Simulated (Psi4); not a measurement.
**PBE/def2-SVP (core potential) run of SnNH4F (SMILES [NH2][SnH2][F])**

What is the vertical singlet–triplet gap of SnNH4F at PBE/def2-SVP (core potential)? 

The calculation is run with Psi4 1.11.

8 further runs of the same task are left out: 8 that didn't finish. Runs told in other sessions of the task aren't counted.

## 1. The molecule

SnNH4F: 7 atoms, total charge 0, spin state singlet. As SMILES, `[NH2][SnH2][F]`. The coordinates come from a PBE0-D4/def2-TZVP relaxation. This is one conformer, not always the lowest.

Bond lengths: N1–Sn2 1.995 Å, Sn2–F3 1.926 Å, N1–H4 1.008 Å, N1–H5 1.008 Å, Sn2–H6 1.699 Å, Sn2–H7 1.699 Å. Angles: N1–Sn2–F3 105.2°, N1–Sn2–H6 111.6°, N1–Sn2–H7 111.8°, F3–Sn2–H6 103.8°, F3–Sn2–H7 103.8°, Sn2–N1–H4 117.7°, Sn2–N1–H5 117.8°, H6–Sn2–H7 119.0°, H4–N1–H5 110.3°.

## 2. Energy and gradient at PBE/def2-SVP (core potential)

fh4nsn.json

```json
{
  "schema_name": "qcschema_input",
  "schema_version": 1,
  "molecule": {
    "schema_name": "qcschema_molecule",
    "schema_version": 2,
    "symbols": ["N", "Sn", "F", "H", "H", "H", "H"],
    "geometry": [-1.55826816, 0.16686282, -1.78201174, 0.94051669, -0.12302117, 1.02593231, 0.44200694, -3.45347449, 2.40448752, -2.99370413, 1.40104295, -1.56771679, -0.88722642, 0.23716063, -3.56345655, 0.21372802, 1.83511304, 3.46537977, 3.95878726, -0.19237412, -0.06916398],
    "molecular_charge": 0,
    "molecular_multiplicity": 1,
    "fix_symmetry": "c1"
  },
  "driver": "gradient",
  "model": {
    "method": "pbe",
    "basis": "def2-SVP"
  },
  "keywords": {
    "puream": true,
    "e_convergence": 1e-09,
    "d_convergence": 1e-08,
    "scf_type": "pk",
    "dft_radial_points": 99,
    "dft_spherical_points": 590,
    "scf_properties": ["WIBERG_LOWDIN_INDICES", "QUADRUPOLE", "LOWDIN_CHARGES"]
  }
}
```

Run with:

```sh
$ psi4 --qcschema fh4nsn.json -n 1 --memory 2200MB
```

stdout:

```text
[...]
    !!!  WARNING: ECP capability is in beta. Please check occupations closely.  !!!
[...]
  Running in c1 symmetry.
[...]
  Nuclear repulsion =  145.283382864976971
[...]
  Multiplicity = 1
[...]
  Nalpha       = 21
  Nbeta        = 21
[...]
    Number of basis functions: 74
[...]
   @RKS iter   1:  -370.58799882075152   -1.10385e+00   1.32594e-02 DIIS/ADIIS
[...]
   @RKS iter  12:  -371.00519463752028   -1.08002e-12   2.13228e-09 DIIS
[...]
    Orbital Energies [Eh]
    ---------------------
    Doubly Occupied:
       1A    -24.188486     2A    -13.984416     3A     -4.909207
       4A     -3.291292     5A     -3.289852     6A     -3.289401
       7A     -1.006458     8A     -0.960096     9A     -0.956057
      10A     -0.952715    11A     -0.952289    12A     -0.919514
      13A     -0.747705    14A     -0.473203    15A     -0.436108
      16A     -0.341658    17A     -0.324821    18A     -0.321396
      19A     -0.279393    20A     -0.271136    21A     -0.217196
[...]
  @RKS Final Energy:  -371.00519463752028
   => Energetics <=
    Nuclear Repulsion Energy =            145.2833828649769714
    One-Electron Energy =                -882.4113852321985405
    Two-Electron Energy =                 402.9055139635380556
    DFT Exchange-Correlation Energy =     -36.7827062338367270
    Empirical Dispersion Energy =           0.0000000000000000
    VV10 Nonlocal Energy =                  0.0000000000000000
    Total Energy =                       -371.0051946375202760
[...]
 Multipole Moments:
 ------------------------------------------------------------------------------------
     Multipole            Electronic (a.u.)      Nuclear  (a.u.)        Total (a.u.)
 ------------------------------------------------------------------------------------
 L = 1.  Multiply by 2.5417464519 to convert [e a0] to [Debye]
 Dipole X            :         12.7056318          -12.6133992            0.0922326
 Dipole Y            :         10.6015469           -9.3422708            1.2592761
 Dipole Z            :          7.3718233           -7.9986764           -0.6268531
 Magnitude           :                                                    1.4096908
 L = 2.  Multiply by 1.3450342976 to convert [e a0^2] to [Debye ang]
 Quadrupole XX       :        -89.3902820           62.7693014          -26.6209806
 Quadrupole XY       :          8.5544599          -10.2554440           -1.7009842
[...]
  -Total Gradient:
     Atom            X                  Y                   Z
    ------   -----------------  -----------------  -----------------
       1        0.003990715255     0.006699608993     0.000162884705
       2       -0.007492798683    -0.011795825902    -0.001160860587
       3        0.002709894961     0.018570402343    -0.007772512476
       4        0.010281914731    -0.008341001457    -0.001679337236
       5       -0.004728369199    -0.000097380551     0.012590103975
       6        0.001540837448    -0.004601206341    -0.004832354223
       7       -0.006340174319    -0.000335779867     0.002591897179
[...]
```

The result, in JSON:

```text
{
 "driver": "gradient",
 "model": {
  "method": "pbe",
  "basis": "def2-SVP"
 },
 "success": true,
 "return_result": [0.003990715255306404, 0.006699608992817296, 0.0001628847051655391, -0.007492798683425027, -0.011795825901598556, -0.0011608605865785406, 0.0027098949614954605, 0.018570402343141057, -0.007772512476386745, 0.010281914730954883, -0.008341001457363717, -0.001679337236145509, -0.004728369199018145, -9.738055130956852e-05, 0.01259010397489585, 0.0015408374483525944, -0.0046012063412421145, -0.004832354222841978, -0.006340174318555353, -0.0003357798669496488, 0.0025918971786093037],
 "properties": {
  "calcinfo_nbasis": 74,
  "calcinfo_nmo": 74,
  "calcinfo_nalpha": 21,
  "calcinfo_nbeta": 21,
  "calcinfo_natom": 7,
  "nuclear_repulsion_energy": 145.28338286497697,
  "return_energy": -371.0051946375203,
  "return_gradient": [0.003990715255306404, 0.006699608992817296, 0.0001628847051655391, -0.007492798683425027, -0.011795825901598556, -0.0011608605865785406, 0.0027098949614954605, 0.018570402343141057, -0.007772512476386745, 0.010281914730954883, -0.008341001457363717, -0.001679337236145509, -0.004728369199018145, -9.738055130956852e-05, 0.01259010397489585, 0.0015408374483525944, -0.0046012063412421145, -0.004832354222841978, -0.006340174318555353, -0.0003357798669496488, 0.0025918971786093037],
  "scf_one_electron_energy": -882.4113852321985,
  "scf_two_electron_energy": 402.90551396353806,
  "scf_xc_energy": -36.78270623383673,
  "scf_dipole_moment": [0.09223264176579882, 1.259276138494947, -0.6268531264944448],
  "scf_total_energy": -371.0051946375203,
  "scf_total_gradient": [0.003990715255306404, 0.006699608992817296, 0.0001628847051655391, -0.007492798683425027, -0.011795825901598556, -0.0011608605865785406, 0.0027098949614954605, 0.018570402343141057, -0.007772512476386745, 0.010281914730954883, -0.008341001457363717, -0.001679337236145509, -0.004728369199018145, -9.738055130956852e-05, 0.01259010397489585, 0.0015408374483525944, -0.0046012063412421145, -0.004832354222841978, -0.006340174318555353, -0.0003357798669496488, 0.0025918971786093037],
  "scf_iterations": 12
 }
}
```

Wall time 22 s (1 thread of Intel Xeon Platinum 8259CL at 2.50GHz (Skylake/Cascade Lake), shared host); peak memory 0.96 GiB.

## 3. The triplet

input.inp

```
memory 2200 mb

molecule molecule1 {
  0 3
  N     -0.824600     0.088300    -0.943000
  Sn     0.497700    -0.065100     0.542900
  F      0.233900    -1.827500     1.272400
  H     -1.584200     0.741400    -0.829600
  H     -0.469500     0.125500    -1.885700
  H      0.113100     0.971100     1.833800
  H      2.094900    -0.101800    -0.036600
  units angstrom
  symmetry c1
  no_reorient
  no_com
}

set {
  reference            uks
  puream               true
  e_convergence        1e-09
  d_convergence        1e-08
  scf_type             pk
  dft_radial_points    99
  dft_spherical_points 590
  maxiter              100
}

energy_value, wavefunction = gradient('pbe/def2-SVP', return_wfn=True)
oeprop(wavefunction, 'DIPOLE', 'WIBERG_LOWDIN_INDICES', 'QUADRUPOLE')
print_variables()
```

Run with:

```sh
$ psi4 -i input.inp -o input.out -n 1
```

input.out:

```text
[...]
    !!!  WARNING: ECP capability is in beta. Please check occupations closely.  !!!
[...]
  Running in c1 symmetry.
[...]
  Nuclear repulsion =  145.283382765587589
[...]
  Multiplicity = 3
[...]
  Nalpha       = 22
  Nbeta        = 20
[...]
    Number of basis functions: 74
[...]
   @UKS iter   1:  -370.27597672857581   -7.88092e-01   1.40233e-02 ADIIS/DIIS
[...]
   @UKS iter  20:  -370.80753979034063   -5.68434e-13   1.77098e-09 DIIS
[...]
   @S^2 Observed:                2.002384144E+00
[...]
  @UKS Final Energy:  -370.80753979034063
   => Energetics <=
    Nuclear Repulsion Energy =            145.2833827655875893
    One-Electron Energy =                -881.3954538751736436
    Two-Electron Energy =                 402.0471112143079608
    DFT Exchange-Correlation Energy =     -36.7425798950625193
    Empirical Dispersion Energy =           0.0000000000000000
    VV10 Nonlocal Energy =                  0.0000000000000000
    Total Energy =                       -370.8075397903406270
  UHF NO Occupations:
  HONO-2 :   20  A 1.9994184
  HONO-1 :   21  A 1.0000000
[...]
  -Total Gradient:
     Atom            X                  Y                   Z
    ------   -----------------  -----------------  -----------------
       1        0.039940878596     0.008115050401     0.037400018722
       2       -0.047720430508    -0.005033976053    -0.047886819123
       3        0.000860276322     0.025391747219    -0.013612097350
       4        0.041679200610    -0.024049379066    -0.000883521884
       5       -0.008979217639     0.004048231162     0.047130159464
       6       -0.002204774545    -0.009900549140    -0.021160500680
       7       -0.023614640064     0.001528203650    -0.001088546390
[...]
 Multipole Moments:
 ------------------------------------------------------------------------------------
     Multipole            Electronic (a.u.)      Nuclear  (a.u.)        Total (a.u.)
 ------------------------------------------------------------------------------------
 L = 1.  Multiply by 2.5417464519 to convert [e a0] to [Debye]
 Dipole X            :        -14.4306837           14.0531373           -0.3775464
 Dipole Y            :         30.2055154          -29.3387540            0.8667614
 Dipole Z            :        -30.8997824           30.0018589           -0.8979235
 Magnitude           :                                                    1.3038724
 L = 2.  Multiply by 1.3450342976 to convert [e a0^2] to [Debye ang]
 Quadrupole XX       :        -91.9191027           63.6834165          -28.2356861
 Quadrupole XY       :         22.9223139          -22.8778090            0.0445050
[...]
```

It took 41 s on 1 thread of Intel Xeon Platinum 8259CL at 2.50GHz (Skylake/Cascade Lake), shared host; peak memory 0.96 GiB.

## 4. Summary of results

At PBE/def2-SVP (core potential):

| quantity | value |
| --- | --- |
| singlet: total energy | -371.00519 Eh |
| singlet: dipole moment | 3.58 D |
| singlet: HOMO energy | -5.91 eV |
| singlet: LUMO energy | -0.71 eV |
| singlet: HOMO–LUMO gap | 5.20 eV |
| singlet: largest force on an atom | 1.045 eV/Å |
| triplet: total energy | -370.80754 Eh |
| triplet: dipole moment | 3.31 D |
| triplet: HOMO energy (highest over α and β) | -1.66 eV |
| triplet: ⟨S²⟩ | 2.002 |
| triplet: largest force on an atom | 3.486 eV/Å |
| vertical energy of the triplet above the singlet | 5.378 eV |

**Reading.** At this shape the triplet lies 5.38 eV (124 kcal/mol) above the singlet. The largest force (singlet) is 1.04 eV/Å: the shape isn't a stationary point for this species at this level.
